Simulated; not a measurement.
**Y: candidate structures**

3 trial structures of Y are relaxed, then compared.

Method: DFT r2SCAN, scalar-relativistic, plane waves, PAW.

### 1 Starting point

It takes space group I4/mmm (No. 139, tetragonal). The conventional cell has a = 3.581 Å, b = 3.581 Å, c = 5.448 Å, α = 90.00°, β = 90.00°, γ = 90.00°. Around Y (site symmetry 4/mmm) lie 12 Y at 3.58 to 3.72 Å.

Structure file:

```
Y
1.0
    -1.79046    1.79046    2.72392
     1.79046   -1.79046    2.72392
     1.79046    1.79046   -2.72392
Y
1
Direct
  0.00000 0.00000 0.00000
```

This is candidate A: indium (bct) type (I4/mmm, No. 139).

### 2 Probe: one point at the start (candidate A)

The input, input.yaml:

```yaml
crystal:
  lattice:
    - [-1.7904574785, 1.7904574785, 2.7239198591]
    - [1.7904574785, -1.7904574785, 2.7239198591]
    - [1.7904574785, 1.7904574785, -2.7239198591]
  atoms:
    - { symbol: "Y", position: [0.0, 0.0, 0.0] }
basis:
  ecutwfc: 500
kpoints:
  mp_grid: { grid: [8, 8, 8] }
hamiltonian:
  xc: r2scan
scf:
  occupations: { method: gaussian, width: 0.1 }
  lower_state_search: "off"
output:
  forces: true
  stress: true
  eigenvalues: true
```

Output (excerpt; [...] marks lines left out):

```text
Warning: RAYON_NUM_THREADS=1 ignored (pool sized by the plan → 1); use --threads N
[...]
Pseudopotentials: kind: paw
Pseudopotential: Y, paw, valence charge 11, recommended cutoff 500 eV (meta_gga), Y.paw
Functional definition: r2SCAN
[...]
Crystal: 1 atoms, lattice volume = 34.929 Å³
Basis set: ecut = 500 eV, 901 PW (Γ), exchange–correlation on 120×120×120 points (64 copies of the dense FFT grid, shifted against one another)
Bands: 10, of which v1, the nominal top of the filled ones, is band 6 counted from 1 (5 counted from 0)
Symmetry: 16 space group operations
Space group: I4/mmm (ITA 139), of the structure as read, at distance tolerance 3.3e-5 Å
k-points: 59 of 512
[...]
SCF iter   6: F=-3859.642823 eV  HF=-3859.642823 eV  |F-HF|=1.17e-8  |Δ(HF+E_count)|=   1.40e-7  Δρ=6.18e-6  dr2=7.54e-9  dr2_τ=8.96e-10  ethr=7.04e-10  ⟨swp⟩=3.1  Hψ=2234  notcnv=0
[...]
SCF converged after 6 iterations
Free energy (F): -3859.642823 eV
[...]
E sigma→0 (E₀):  -3859.637554 eV
Entropy (-TS):   -0.010539 eV (-10.539 meV/atom)
Fermi energy:    8.745037 eV
[...]
--- Forces (eV/Å), atoms counted from 1 ---
  atom   1  Y     -0.00000000     0.00000000     0.00000000
[...]
--- Stress (GPa, compression-positive) ---
       -1.431644       0.000000      -0.000000
        0.000000      -1.431644      -0.000000
       -0.000000      -0.000000      -2.900518
  P = ⅓ Tr σ = -1.9213 GPa (-19.213 kbar)
--- Band table (eV; the first three rows and the last of 59) ---
  k-point 0: bands = ["-35.6365", "-14.7177", "-14.7177", "-14.6995", "3.8509", "10.3646", "10.9122", "10.9122", "12.2273", "13.0316"]
[...]
```

Run time: 2.3 s. Hardware: 1 thread of an x86-64 CPU, shared host; peak memory 0.46 GiB.

The probe gives pressure -1.9 GPa, largest force 0.00 eV/Å, gap on this mesh none (metal). The gap decides the next run's mesh: 22×22×22 points.

### 3 The relaxation (candidate A)

Changes to input.yaml since step 2:

```diff
@@ -10,3 +10,3 @@
 kpoints:
-  mp_grid: { grid: [8, 8, 8] }
+  mp_grid: { grid: [22, 22, 22] }
 hamiltonian:
@@ -15,3 +15,2 @@
   occupations: { method: gaussian, width: 0.1 }
-  lower_state_search: "off"
 output:
@@ -20 +19,6 @@
   eigenvalues: true
+relax:
+  adjacent_minimum: "off"
+  f_tol: 0.01
+  max_steps: 80
+  cell: { stress_tol: 0.05 }
```

Output:

```text
Warning: RAYON_NUM_THREADS=1 ignored (pool sized by the plan → 1); use --threads N
Engine: dft, x86_64-unknown-linux-gnu
[... 3 set-up lines as earlier in the session ...]
  parameter k0 = 0.174
  parameter k1 = 0.065
  parameter a1 = 4.9479
  exchange = r2scan_x(k0 = k0, k1 = k1, a1 = a1)
  correlation = r2scan_c
Crystal: 1 atoms, lattice volume = 34.929 Å³
Basis set: ecut = 500 eV, 901 PW (Γ), exchange–correlation on 120×120×120 points (64 copies of the dense FFT grid, shifted against one another)
Bands: 10, of which v1, the nominal top of the filled ones, is band 6 counted from 1 (5 counted from 0)
[... 2 set-up lines as earlier in the session ...]
k-points: 834 of 10648
Non-local potential: Y, projectors of the file, l = 0: 3, l = 1: 2, l = 2: 2, l = 3: 1
PAW form: soft (Blöchl's): semilocal exchange-correlation on the pseudo side does not see the compensation charge
PAW frozen core: Y, regenerated for the run's functional (the file was generated under x = pbe(κ = 0.804, μ = 0.2195149727645171), c = pbe(β = 0.06672455060314922))
PAW one-centre angular grid: Y, 590 points (default); XC on 160 Gauss nodes
Initial density: superposition of atomic densities (neutral atoms: chi_scale 0, normalization atom), corrected by the library's trained network
Initial wavefunctions: pseudopotential atomic-orbital guess
Functional: x = r2scan, c = r2scan; τ floored in thin density (d = 2e-4 eV/Å³)
SCF iter   1: F=—  HF=-3859.625776 eV  |F-HF|=—  |Δ(HF+E_count)|=         —  Δρ=4.58e-3  dr2=5.30e-3  dr2_τ=1.37e-3  ethr=1.77e-3  ⟨swp⟩=5.0  Hψ=47769  notcnv=0
preconditioner: auto → none  [metal: Δε(μ)=0.005 eV  Ē_g=4.531 eV  σ=0.100 eV  W_gap=0.03  n_scr=8 (ndim 8)  ℏωp=10.9 eV  f_vac=0.000  D(μ)=1.88/eV (n_scr^D=14)  sad-step TF]
SCF iter   2: F=—  HF=-3859.645150 eV  |F-HF|=—  |Δ(HF+E_count)|=   1.94e-2  Δρ=2.90e-3  dr2=2.33e-3  dr2_τ=8.36e-5  ethr=4.82e-5  ⟨swp⟩=2.7  Hψ=22569  notcnv=0  defer=141
SCF iter   3: F=—  HF=-3859.645875 eV  |F-HF|=—  |Δ(HF+E_count)|=   7.25e-4  Δρ=3.24e-4  dr2=3.47e-5  dr2_τ=9.10e-6  ethr=2.12e-5  ⟨swp⟩=2.0  Hψ=11800  notcnv=0  defer=141
SCF iter   4: F=—  HF=-3859.645942 eV  |F-HF|=—  |Δ(HF+E_count)|=   6.68e-5  Δρ=1.18e-4  dr2=3.71e-6  dr2_τ=2.31e-7  ethr=3.16e-7  ⟨swp⟩=2.0  Hψ=12851  notcnv=0  defer=141
iter 5 did not close the SCF: its close was put off for the readings that it lacked (scf_convergence_deferred on its scf_iter line)
SCF iter   5: F=-3859.645948 eV  HF=-3859.645947 eV  |F-HF|=1.98e-7  |Δ(HF+E_count)|=   5.86e-6  Δρ=2.34e-5  dr2=8.85e-8  dr2_τ=7.59e-9  ethr=3.38e-8  ⟨swp⟩=2.1  Hψ=12176  notcnv=0  defer=141
SCF iter   6: F=-3859.645948 eV  HF=-3859.645948 eV  |F-HF|=1.17e-8  |Δ(HF+E_count)|=   2.11e-7  Δρ=6.27e-6  dr2=8.28e-9  dr2_τ=8.28e-10  ethr=8.04e-10  ⟨swp⟩=3.0  Hψ=31399  notcnv=0
SCF 1 converged in 6 iterations: F = -3859.645948 eV  dr2 = 8.28e-9
relax step   1: F+E_penalty+E_count = -3859.64594759 eV  Δ(F+E_penalty+E_count) = +0.000e0 eV  max|allowed force component| = 0.000e0 eV/Å  Δτ_max = 0.0000 Å  P = -1.807 GPa  Ω = 34.929 Å³  (6 SCF iters, dr2 threshold 1.00e-7 eV, accepted)
Crystal: 1 atoms, lattice volume = 33.458 Å³
Basis set: ecut = 500 eV, 885 PW (Γ), exchange–correlation on 120×120×120 points (64 copies of the dense FFT grid, shifted against one another)
Initial density: handed on by an earlier stage of this run
Initial wavefunctions: those handed on with the density
iter 1 solved again at ethr=3.97e-6 eV; its pass at ethr=3.10e-3 eV (dr2=4.36e-4 eV) is discarded
SCF iter   1: F=—  HF=-3859.627104 eV  |F-HF|=—  |Δ(HF+E_count)|=         —  Δρ=1.29e-3  dr2=4.08e-4  dr2_τ=1.32e-2  ethr=3.97e-6  ⟨swp⟩=2.2  Hψ=64799  notcnv=0
preconditioner: auto → none  [metal: Δε(μ)=0.002 eV  Ē_g=4.637 eV  σ=0.100 eV  W_gap=0.01  n_scr=8 (ndim 8)  ℏωp=11.1 eV  f_vac=0.000  D(μ)=1.71/eV (n_scr^D=14)]
SCF iter   2: F=—  HF=-3859.659333 eV  |F-HF|=—  |Δ(HF+E_count)|=   3.22e-2  Δρ=5.52e-4  dr2=1.00e-4  dr2_τ=2.19e-5  ethr=3.71e-6  ⟨swp⟩=2.3  Hψ=16941  notcnv=0
SCF iter   3: F=—  HF=-3859.659406 eV  |F-HF|=—  |Δ(HF+E_count)|=   7.28e-5  Δρ=2.87e-4  dr2=2.58e-5  dr2_τ=9.26e-7  ethr=9.13e-7  ⟨swp⟩=1.9  Hψ=9993  notcnv=0
SCF iter   4: F=—  HF=-3859.659425 eV  |F-HF|=—  |Δ(HF+E_count)|=   1.91e-5  Δρ=2.37e-5  dr2=1.37e-7  dr2_τ=5.90e-8  ethr=2.35e-7  ⟨swp⟩=3.0  Hψ=13011  notcnv=0
SCF iter   5: F=-3859.659425 eV  HF=-3859.659425 eV  |F-HF|=7.34e-9  |Δ(HF+E_count)|=   8.09e-8  Δρ=6.75e-6  dr2=1.22e-8  dr2_τ=3.10e-9  ethr=9.09e-10  ⟨swp⟩=5.4  Hψ=39192  notcnv=0
SCF 2 converged in 5 iterations: F = -3859.659425 eV  dr2 = 1.22e-8
relax step   2: F+E_penalty+E_count = -3859.65942534 eV  Δ(F+E_penalty+E_count) = -1.348e-2 eV  max|allowed force component| = 0.000e0 eV/Å  Δτ_max = 0.0000 Å  P = -0.327 GPa  Ω = 33.458 Å³  energy of the carried Pulay correction = +1.562e-4 eV  (5 SCF iters, dr2 threshold 1.00e-7 eV, accepted)
Crystal: 1 atoms, lattice volume = 32.984 Å³
Basis set: ecut = 500 eV, 869 PW (Γ), exchange–correlation on 120×120×120 points (64 copies of the dense FFT grid, shifted against one another)
iter 1 solved again at ethr=1.23e-6 eV; its pass at ethr=3.10e-3 eV (dr2=1.35e-4 eV) is discarded
SCF iter   1: F=—  HF=-3859.652954 eV  |F-HF|=—  |Δ(HF+E_count)|=         —  Δρ=7.84e-4  dr2=1.27e-4  dr2_τ=3.78e-3  ethr=1.23e-6  ⟨swp⟩=2.1  Hψ=66416  notcnv=0
preconditioner: auto → none  [metal: Δε(μ)=0.002 eV  Ē_g=4.691 eV  σ=0.100 eV  W_gap=0.01  n_scr=8 (ndim 8)  ℏωp=11.2 eV  f_vac=0.000  D(μ)=1.65/eV (n_scr^D=14)]
SCF iter   2: F=—  HF=-3859.662199 eV  |F-HF|=—  |Δ(HF+E_count)|=   9.25e-3  Δρ=6.63e-4  dr2=1.75e-4  dr2_τ=6.43e-6  ethr=1.15e-6  ⟨swp⟩=2.2  Hψ=15706  notcnv=0
SCF iter   3: F=—  HF=-3859.662294 eV  |F-HF|=—  |Δ(HF+E_count)|=   9.55e-5  Δρ=2.62e-4  dr2=2.37e-5  dr2_τ=3.98e-7  ethr=1.15e-6  ⟨swp⟩=2.1  Hψ=12279  notcnv=0
SCF iter   4: F=—  HF=-3859.662317 eV  |F-HF|=—  |Δ(HF+E_count)|=   2.21e-5  Δρ=2.14e-5  dr2=1.10e-7  dr2_τ=2.22e-8  ethr=2.15e-7  ⟨swp⟩=3.0  Hψ=12947  notcnv=0
SCF iter   5: F=-3859.662317 eV  HF=-3859.662317 eV  |F-HF|=8.48e-9  |Δ(HF+E_count)|=   6.60e-8  Δρ=9.72e-6  dr2=3.17e-8  dr2_τ=3.64e-9  ethr=9.09e-10  ⟨swp⟩=5.6  Hψ=39350  notcnv=0
SCF 3 converged in 5 iterations: F = -3859.662317 eV  dr2 = 3.17e-8
relax step   3: F+E_penalty+E_count = -3859.66231661 eV  Δ(F+E_penalty+E_count) = -2.891e-3 eV  max|allowed force component| = 0.000e0 eV/Å  Δτ_max = 0.0000 Å  P = +0.218 GPa  Ω = 32.984 Å³  energy of the carried Pulay correction = +2.085e-4 eV  (5 SCF iters, dr2 threshold 1.00e-7 eV, accepted)
Crystal: 1 atoms, lattice volume = 33.001 Å³
iter 1 solved again at ethr=5.56e-7 eV; its pass at ethr=3.10e-3 eV (dr2=6.12e-5 eV) is discarded
SCF iter   1: F=—  HF=-3859.658580 eV  |F-HF|=—  |Δ(HF+E_count)|=         —  Δρ=5.76e-4  dr2=6.06e-5  dr2_τ=2.01e-3  ethr=5.56e-7  ⟨swp⟩=2.5  Hψ=65435  notcnv=0
preconditioner: auto → none  [metal: Δε(μ)=0.001 eV  Ē_g=4.689 eV  σ=0.100 eV  W_gap=0.00  n_scr=8 (ndim 8)  ℏωp=11.2 eV  f_vac=0.000  D(μ)=1.64/eV (n_scr^D=14)]
SCF iter   2: F=—  HF=-3859.663361 eV  |F-HF|=—  |Δ(HF+E_count)|=   4.78e-3  Δρ=5.95e-4  dr2=1.43e-4  dr2_τ=3.50e-6  ethr=5.51e-7  ⟨swp⟩=2.4  Hψ=13458  notcnv=0  recentre
SCF iter   3: F=—  HF=-3859.663385 eV  |F-HF|=—  |Δ(HF+E_count)|=   2.42e-5  Δρ=5.46e-4  dr2=1.25e-4  dr2_τ=2.95e-6  ethr=5.51e-7  ⟨swp⟩=1.0  Hψ=8340  notcnv=0
SCF iter   4: F=—  HF=-3859.663405 eV  |F-HF|=—  |Δ(HF+E_count)|=   2.00e-5  Δρ=5.34e-4  dr2=1.10e-4  dr2_τ=3.38e-6  ethr=5.51e-7  ⟨swp⟩=1.9  Hψ=9832  notcnv=0
SCF iter   5: F=—  HF=-3859.663404 eV  |F-HF|=—  |Δ(HF+E_count)|=   9.51e-7  Δρ=5.43e-4  dr2=1.14e-4  dr2_τ=3.59e-6  ethr=5.51e-7  ⟨swp⟩=1.0  Hψ=8340  notcnv=0
SCF iter   6: F=—  HF=-3859.663402 eV  |F-HF|=—  |Δ(HF+E_count)|=   2.18e-6  Δρ=5.56e-4  dr2=1.20e-4  dr2_τ=3.78e-6  ethr=5.51e-7  ⟨swp⟩=1.0  Hψ=8340  notcnv=0
SCF iter   7: F=—  HF=-3859.663412 eV  |F-HF|=—  |Δ(HF+E_count)|=   1.00e-5  Δρ=5.01e-4  dr2=9.52e-5  dr2_τ=3.00e-6  ethr=5.51e-7  ⟨swp⟩=1.0  Hψ=8340  notcnv=0
SCF iter   8: F=—  HF=-3859.663416 eV  |F-HF|=—  |Δ(HF+E_count)|=   3.92e-6  Δρ=4.78e-4  dr2=8.32e-5  dr2_τ=2.64e-6  ethr=5.51e-7  ⟨swp⟩=1.0  Hψ=8340  notcnv=0
SCF iter   9: F=—  HF=-3859.663420 eV  |F-HF|=—  |Δ(HF+E_count)|=   3.73e-6  Δρ=4.54e-4  dr2=8.00e-5  dr2_τ=2.51e-6  ethr=5.51e-7  ⟨swp⟩=1.0  Hψ=8340  notcnv=0
SCF iter  10: F=—  HF=-3859.663432 eV  |F-HF|=—  |Δ(HF+E_count)|=   1.24e-5  Δρ=3.67e-4  dr2=5.16e-5  dr2_τ=1.55e-6  ethr=5.51e-7  ⟨swp⟩=1.0  Hψ=8340  notcnv=0
SCF iter  11: F=—  HF=-3859.663449 eV  |F-HF|=—  |Δ(HF+E_count)|=   1.69e-5  Δρ=2.48e-4  dr2=1.74e-5  dr2_τ=1.31e-6  ethr=4.69e-7  ⟨swp⟩=1.0  Hψ=8340  notcnv=0
SCF iter  12: F=-3859.663454 eV  HF=-3859.663454 eV  |F-HF|=1.30e-7  |Δ(HF+E_count)|=   5.16e-6  Δρ=2.52e-5  dr2=7.67e-8  dr2_τ=2.61e-8  ethr=9.09e-10  ⟨swp⟩=4.5  Hψ=47401  notcnv=0
SCF 4 converged in 12 iterations: F = -3859.663454 eV  dr2 = 7.67e-8
relax step   4: F+E_penalty+E_count = -3859.66345432 eV  Δ(F+E_penalty+E_count) = -1.138e-3 eV  max|allowed force component| = 0.000e0 eV/Å  Δτ_max = 0.0000 Å  P = +0.205 GPa  Ω = 33.001 Å³  energy of the carried Pulay correction = +2.073e-4 eV  (12 SCF iters, dr2 threshold 1.00e-7 eV, accepted)
Crystal: 1 atoms, lattice volume = 33.173 Å³
iter 1 solved again at ethr=4.07e-7 eV; its pass at ethr=3.10e-3 eV (dr2=4.48e-5 eV) is discarded
SCF iter   1: F=—  HF=-3859.662494 eV  |F-HF|=—  |Δ(HF+E_count)|=         —  Δρ=2.61e-4  dr2=1.26e-5  dr2_τ=4.91e-4  ethr=4.07e-7  ⟨swp⟩=3.1  Hψ=64274  notcnv=0
preconditioner: auto → none  [metal: Δε(μ)=0.003 eV  Ē_g=4.670 eV  σ=0.100 eV  W_gap=0.02  n_scr=8 (ndim 8)  ℏωp=11.2 eV  f_vac=0.000  D(μ)=1.66/eV (n_scr^D=14)]
SCF iter   2: F=—  HF=-3859.663668 eV  |F-HF|=—  |Δ(HF+E_count)|=   1.17e-3  Δρ=2.38e-4  dr2=2.26e-5  dr2_τ=8.08e-7  ethr=1.15e-7  ⟨swp⟩=2.4  Hψ=13479  notcnv=0
SCF iter   3: F=—  HF=-3859.663678 eV  |F-HF|=—  |Δ(HF+E_count)|=   1.04e-5  Δρ=1.04e-4  dr2=3.96e-6  dr2_τ=5.37e-8  ethr=1.15e-7  ⟨swp⟩=2.2  Hψ=12322  notcnv=0
SCF iter   4: F=-3859.663681 eV  HF=-3859.663681 eV  |F-HF|=1.19e-10  |Δ(HF+E_count)|=   3.11e-6  Δρ=6.38e-6  dr2=1.21e-8  dr2_τ=3.04e-9  ethr=9.09e-10  ⟨swp⟩=3.8  Hψ=40121  notcnv=0
SCF 5 converged in 4 iterations: F = -3859.663681 eV  dr2 = 1.21e-8
relax step   5: F+E_penalty+E_count = -3859.66368139 eV  Δ(F+E_penalty+E_count) = -2.271e-4 eV  max|allowed force component| = 0.000e0 eV/Å  Δτ_max = 0.0000 Å  P = +0.010 GPa  Ω = 33.173 Å³  energy of the carried Pulay correction = +1.888e-4 eV  (4 SCF iters, dr2 threshold 1.00e-7 eV, accepted)
Basis set: ecut = 500 eV, 869 PW (Γ), exchange–correlation on 108×108×108 points (64 copies of the dense FFT grid, shifted against one another)
Initial wavefunctions: pseudopotential atomic-orbital guess (no wavefunctions were taken with the density)
iter 1 solved again at ethr=1.00e-7 eV; its pass at ethr=3.10e-3 eV (dr2=1.10e-5 eV) is discarded
SCF iter   1: F=—  HF=-3859.663540 eV  |F-HF|=—  |Δ(HF+E_count)|=         —  Δρ=7.89e-5  dr2=2.13e-7  dr2_τ=1.77e-6  ethr=1.00e-7  ⟨swp⟩=3.0  Hψ=73192  notcnv=0
preconditioner: auto → none  [metal: Δε(μ)=0.001 eV  Ē_g=4.671 eV  σ=0.100 eV  W_gap=0.01  n_scr=8 (ndim 8)  ℏωp=11.2 eV  f_vac=0.000  D(μ)=1.66/eV (n_scr^D=14)]
SCF iter   2: F=—  HF=-3859.663541 eV  |F-HF|=—  |Δ(HF+E_count)|=   8.47e-7  Δρ=3.90e-5  dr2=4.97e-8  dr2_τ=8.88e-8  ethr=1.94e-9  ⟨swp⟩=2.4  Hψ=12392  notcnv=0
SCF iter   3: F=—  HF=-3859.663541 eV  |F-HF|=—  |Δ(HF+E_count)|=   1.32e-7  Δρ=2.57e-6  dr2=3.97e-10  dr2_τ=5.12e-10  ethr=4.52e-10  ⟨swp⟩=2.4  Hψ=12079  notcnv=0
SCF iter   4: F=—  HF=-3859.663541 eV  |F-HF|=—  |Δ(HF+E_count)|=   1.24e-9  Δρ=3.92e-7  dr2=2.46e-11  dr2_τ=7.58e-12  ethr=3.61e-12  ⟨swp⟩=2.0  Hψ=12982  notcnv=0
SCF iter   5: F=-3859.663541 eV  HF=-3859.663541 eV  |F-HF|=9.09e-13  |Δ(HF+E_count)|=  8.19e-11  Δρ=6.88e-8  dr2=1.28e-12  dr2_τ=5.86e-13  ethr=1.00e-12  ⟨swp⟩=5.9  Hψ=30533  notcnv=0
SCF 6 converged in 5 iterations: F = -3859.663541 eV  dr2 = 1.28e-12
relax step   6: F+E_penalty+E_count = -3859.66354084 eV  Δ(F+E_penalty+E_count) = +1.405e-4 eV  max|allowed force component| = 0.000e0 eV/Å  Δτ_max = 0.0000 Å  P = +0.008 GPa  Ω = 33.173 Å³  stress off target by 2.34e-2 GPa  SCF on the basis re-selected at this cell (its energy is not comparable with the rows above)  (5 SCF iters)
basis re-selected at this cell: Δ(F+E_penalty+E_count) = +1.405e-4 eV, ΔP = -0.002 GPa vs the last step (what re-selecting the basis moved, of the pressure what is left beyond the Pulay correction that the steps carried, after the strain that the cell walked since its last selection, with what the two solves' SCF thresholds leave and, on support functions, any second-order correction that the steps lacked; it is no measure of the basis error at this ecutwfc). The dense FFT grid was sized anew with the basis: this SCF ran on 27×27×27 points, the steps before it on 30×30×30, so part of this shift can come from that change (see relax.cell in the input reference). This SCF's stress stands 2.34e-2 GPa from its target on what of the cell is left free (relax.cell.stress_tol is 5.00e-2 GPa) and its largest allowed force component is 0.00e0 eV/Å (relax.f_tol is 1.00e-2 eV/Å): within both
SCF converged after 5 iterations
Free energy (F): -3859.663541 eV
Harris-Foulkes:  -3859.663541 eV  (|F-HF|=9.09e-13)
Internal energy: -3859.655245 eV  (E = F + TS)
E sigma→0 (E₀):  -3859.659393 eV
Entropy (-TS):   -0.008296 eV (-8.296 meV/atom)
Fermi energy:    9.318676 eV
--- Per-component energies (eV) ---
  E_band       = -131.063352
  E_kinetic    = 303.882291
  E_local      = -616.307784  (includes V_loc(G=0)·N_el)
  E_nonlocal   = 49.936334
  E_hartree    = 194.968249
  E_xc         = -167.217204
  E_vxc        = -221.028940  (∫ρ·V_xc dr)
  E_paw        = -2841.659165  (= ΣΔE_a)
  E_vpaw       = -49.620170  (= ΣTr[D̂ρ^β])
  E_aug_tail   = 0.000003  (compensation charges beyond the density's cutoff)
  E_vtau       = 12.138391  (kinetic-family band-sum trace: ∫τ·v_τ [+ j·A + Jᵃ·Aᵃ] dr)
  E_ewald      = -783.104015
  E_core_change = -0.153953  (= ΣΔE_core)
  E_smearing   = -0.008296  (= −TS)
  E_closure    = 0.000000  (closes the sum)
  Σ components = -3859.663541   (vs F -3859.663541, Δ=0.00e0)
--- Forces (eV/Å), atoms counted from 1 ---
  atom   1  Y      0.00000000     0.00000000     0.00000000
  max |Σ_I F_I| component: 3.08e-33 eV/Å
--- Stress (GPa, compression-positive) ---
        0.023375      -0.000000       0.000000
       -0.000000       0.023375       0.000000
        0.000000       0.000000      -0.022063
  P = ⅓ Tr σ = 0.0082 GPa (0.082 kbar)
--- Band table (eV; the first three rows and the last of 834) ---
  k-point 0: bands = ["-34.9205", "-13.9669", "-13.9669", "-13.9665", "4.3330", "11.3190", "11.3377", "11.3377", "13.4074", "13.4353"]
  k-point 1: bands = ["-34.9188", "-13.9787", "-13.9710", "-13.9705", "4.4037", "11.2410", "11.3577", "11.3758", "13.3193", "13.4400"]
  k-point 2: bands = ["-34.9136", "-14.0128", "-13.9830", "-13.9824", "4.6122", "10.9788", "11.4737", "11.4901", "13.0140", "13.5117"]
  k-point 833: bands = ["-34.8342", "-14.4906", "-14.1632", "-14.1632", "7.5470", "8.5068", "11.2703", "14.8796", "15.2444", "15.2444"]
--- Relaxed structure (5 steps of the walk, 5 accepted, 1 SCFs on fresh bases) ---
  F+E_penalty+E_count = -3859.66354084 eV   max|allowed force component| = 0.000e0 eV/Å   (the final SCF, on the basis selected at the relaxed cell)
  cell:  # Å, volume = 33.1728 Å³
    - [-1.8017940546798739, 1.8017940546798739, 2.55453340900702]
    - [1.8017940546798739, -1.8017940546798739, 2.55453340900702]
    - [1.8017940546798739, 1.8017940546798739, -2.55453340900702]
  atoms:
    - { symbol: Y, position: [0.0, 0.0, 0.0] }
```

Wall time 2.2 min (1 thread of an x86-64 CPU, shared host); peak memory 0.86 GiB.

Relaxation path:

```
step  energy from step 1 (eV/cell)  largest force component (eV/Å)  pressure (GPa)  volume (Å³)
   1                        0.0000                          0.0000           -1.81        34.93
   2                       -0.0135                          0.0000           -0.33        33.46
   3                       -0.0164                          0.0000            0.22        32.98
   4                       -0.0175                          0.0000            0.20        33.00
   5                       -0.0177                          0.0000            0.01        33.17
   6                       -0.0176                          0.0000            0.01        33.17
```

Step 1 is the start. Step 6 repeats the geometry before it on a plane-wave basis chosen anew for that cell, so its energy need not be comparable with the rows above.

Lengths and angles in the start's conventional setting:

|  | before | after | change |
| --- | --- | --- | --- |
| a (Å) | 3.581 | 3.604 | +0.6 % |
| b (Å) | 3.581 | 3.604 | +0.6 % |
| c (Å) | 5.448 | 5.109 | -6.2 % |
| volume (Å³/atom) | 34.93 | 33.17 | -5.0 % |
| shortest distance (Å) | 3.581 | 3.604 | +0.6 % |
| space group (0.01 Å) | I4/mmm | Fm-3m | changed |

The run keeps the 16 symmetry operations of the start, so it could not have lowered the symmetry.

### 4 Candidate B: alpha-mercury type (R-3m, No. 166)

Symmetry: R-3m, No. 166, trigonal system. The conventional cell has a = 3.866 Å, b = 3.866 Å, c = 7.488 Å, α = 90.00°, β = 90.00°, γ = 120.00°. Around Y (site symmetry -3m) lie 6 Y at 3.35 Å.

```
Y
1.0
     1.93278    1.11589    2.49585
    -1.93278    1.11589    2.49585
     0.00000   -2.23178    2.49585
Y
1
Cartesian
  0.0000 0.0000 0.0000
```

### 5 A first look at the start (candidate B)

The input, input.yaml:

```yaml
crystal:
  lattice:
    - [1.9327782309, 1.1158900319, 2.4958528505]
    - [-1.9327782309, 1.1158900319, 2.4958528505]
    - [0.0, -2.2317800637, 2.4958528505]
  atoms:
    - { symbol: "Y", position: [0.0, 0.0, 0.0] }
basis:
  ecutwfc: 500
kpoints:
  mp_grid: { grid: [6, 6, 6] }
hamiltonian:
  xc: r2scan
scf:
  occupations: { method: gaussian, width: 0.1 }
  lower_state_search: "off"
output:
  forces: true
  stress: true
  eigenvalues: true
```

Output (excerpt; [...] marks lines left out):

```text
[...]
SCF converged after 6 iterations
Free energy (F): -3859.460069 eV
[...]
E sigma→0 (E₀):  -3859.454376 eV
Entropy (-TS):   -0.011387 eV (-11.387 meV/atom)
Fermi energy:    9.689179 eV
[...]
--- Forces (eV/Å), atoms counted from 1 ---
  atom   1  Y      0.00000000     0.00000000    -0.00000000
[...]
--- Stress (GPa, compression-positive) ---
       -2.494915       0.000000      -0.000000
        0.000000      -2.494915       0.000000
       -0.000000       0.000000       9.908496
  P = ⅓ Tr σ = 1.6396 GPa (16.396 kbar)
--- Band table (eV; the first three rows and the last of 32) ---
  k-point 0: bands = ["-34.6761", "-13.7022", "-13.7022", "-13.6044", "4.6633", "10.4731", "10.4731", "13.4425", "14.2200", "14.2200"]
[...]
```

Run time: 1.4 s. Hardware: 1 thread of an x86-64 CPU, shared host; peak memory 0.4 GiB.

Read-out: pressure 1.6 GPa, largest force 0.00 eV/Å, gap on this mesh none (metal). The gap decides the next run's mesh: 18×18×18 points.

(Part 1 of 3 ends here.)
